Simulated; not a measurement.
# ZrPt3: a trial structure relaxed

Where does ZrPt3 go from the start given, Ni3Sn (D0_19) type (P6_3/mmc, No. 194)?

Method: DFT PBE, scalar-relativistic, plane waves, PAW.

## 1. The starting structure

Symmetry: P6_3/mmc, No. 194, hexagonal system. The conventional cell has a = 5.742 Å, b = 5.742 Å, c = 4.609 Å, α = 90.00°, β = 90.00°, γ = 120.00°. Zr (site symmetry -6m2) is surrounded by 12 Pt at 2.84 to 2.87 Å. Pt (site symmetry mm2) is surrounded by 4 Zr at 2.84 to 2.87 Å and 8 Pt at 2.84 to 2.88 Å.

Coordinates:

```
Zr Pt
1.0
     5.74192    0.00000    0.00000
    -2.87096    4.97265    0.00000
     0.00000    0.00000    4.60878
Zr Pt
2 6
Direct
  0.33333 0.66667 0.25000
  0.66667 0.33333 0.75000
  0.83300 0.66600 0.25000
  0.16700 0.83300 0.75000
  0.33400 0.16700 0.25000
  0.16700 0.33400 0.75000
  0.83300 0.16700 0.25000
  0.66600 0.83300 0.75000
```

## 2. Quick check of gap, pressure and forces

Contents of input.yaml:

```yaml
crystal:
  lattice:
    - [5.7419235448, 0.0, 0.0]
    - [-2.8709617724, 4.9726516564, 0.0]
    - [0.0, 0.0, 4.6087795794]
  atoms:
    - { symbol: Zr, position: [0.3333333333, 0.6666666667, 0.25] }
    - { symbol: Zr, position: [0.6666666667, 0.3333333333, 0.75] }
    - { symbol: Pt, position: [0.833, 0.666, 0.25] }
    - { symbol: Pt, position: [0.167, 0.833, 0.75] }
    - { symbol: Pt, position: [0.334, 0.167, 0.25] }
    - { symbol: Pt, position: [0.167, 0.334, 0.75] }
    - { symbol: Pt, position: [0.833, 0.167, 0.25] }
    - { symbol: Pt, position: [0.666, 0.833, 0.75] }
basis:
  ecutwfc: 420
kpoints:
  mp_grid: { grid: [6, 6, 4] }
hamiltonian:
  xc: pbe
scf:
  occupations: { method: gaussian, width: 0.1 }
  lower_state_search: "off"
output:
  forces: true
  stress: true
  eigenvalues: true
```

The run is started by

```sh
$ dft run input.yaml --threads 1 --pin off --max-ram 2560MiB --backend cpu --events-out ev --progress --plain --runs-dir out
```

What it wrote, shortened:

```text
Warning: RAYON_NUM_THREADS=1 ignored (pool sized by the plan → 1); use --threads N
[...]
Pseudopotentials: kind: paw
Pseudopotential: Zr, paw, valence charge 12, recommended cutoff 420 eV (normal), Zr.paw
Pseudopotential: Pt, paw, valence charge 18, recommended cutoff 420 eV (normal), Pt.paw
Functional definition: PBE
[...]
Crystal: 8 atoms, lattice volume = 131.593 Å³
Basis set: ecut = 420 eV, 2619 PW (Γ), exchange–correlation on 80×80×64 points (8 copies of the dense FFT grid, shifted against one another)
Bands: 80, of which v1, the nominal top of the filled ones, is band 66 counted from 1 (65 counted from 0)
Symmetry: 24 space group operations
Space group: P63/mmc (ITA 194), of the structure as read, at distance tolerance 5.1e-5 Å
[...]
Entropy (-TS):   -0.005692 eV (-0.711 meV/atom)
Fermi energy:    21.139946 eV
[...]
--- Forces (eV/Å), atoms counted from 1 ---
  atom   1  Zr    -0.00000000     0.00000000     0.00000000
  atom   2  Zr    -0.00000000    -0.00000000     0.00000000
  atom   3  Pt     0.00000000     0.54284567     0.00000000
  atom   4  Pt    -0.47011814     0.27142283     0.00000000
  atom   5  Pt    -0.47011814    -0.27142283     0.00000000
  atom   6  Pt     0.00000000    -0.54284567     0.00000000
  atom   7  Pt     0.47011814    -0.27142283     0.00000000
  atom   8  Pt     0.47011814     0.27142283     0.00000000
[...]
--- Stress (GPa, compression-positive) ---
        0.651486       0.000000       0.000000
        0.000000       0.651486       0.000000
        0.000000       0.000000       4.690769
  P = ⅓ Tr σ = 1.9979 GPa (19.979 kbar)
--- Band table (eV; the first three rows and the last of 21) ---
[...]
```

Wall time 11 s (1 thread of Arm Neoverse V1, shared host); peak memory 0.48 GiB.

From the probe: pressure 2.0 GPa, largest force 0.54 eV/Å, gap on this mesh none (metal). With stress or forces this large, a rough relaxation on a coarse mesh goes ahead of the careful one.

[end of part 1 of 3]
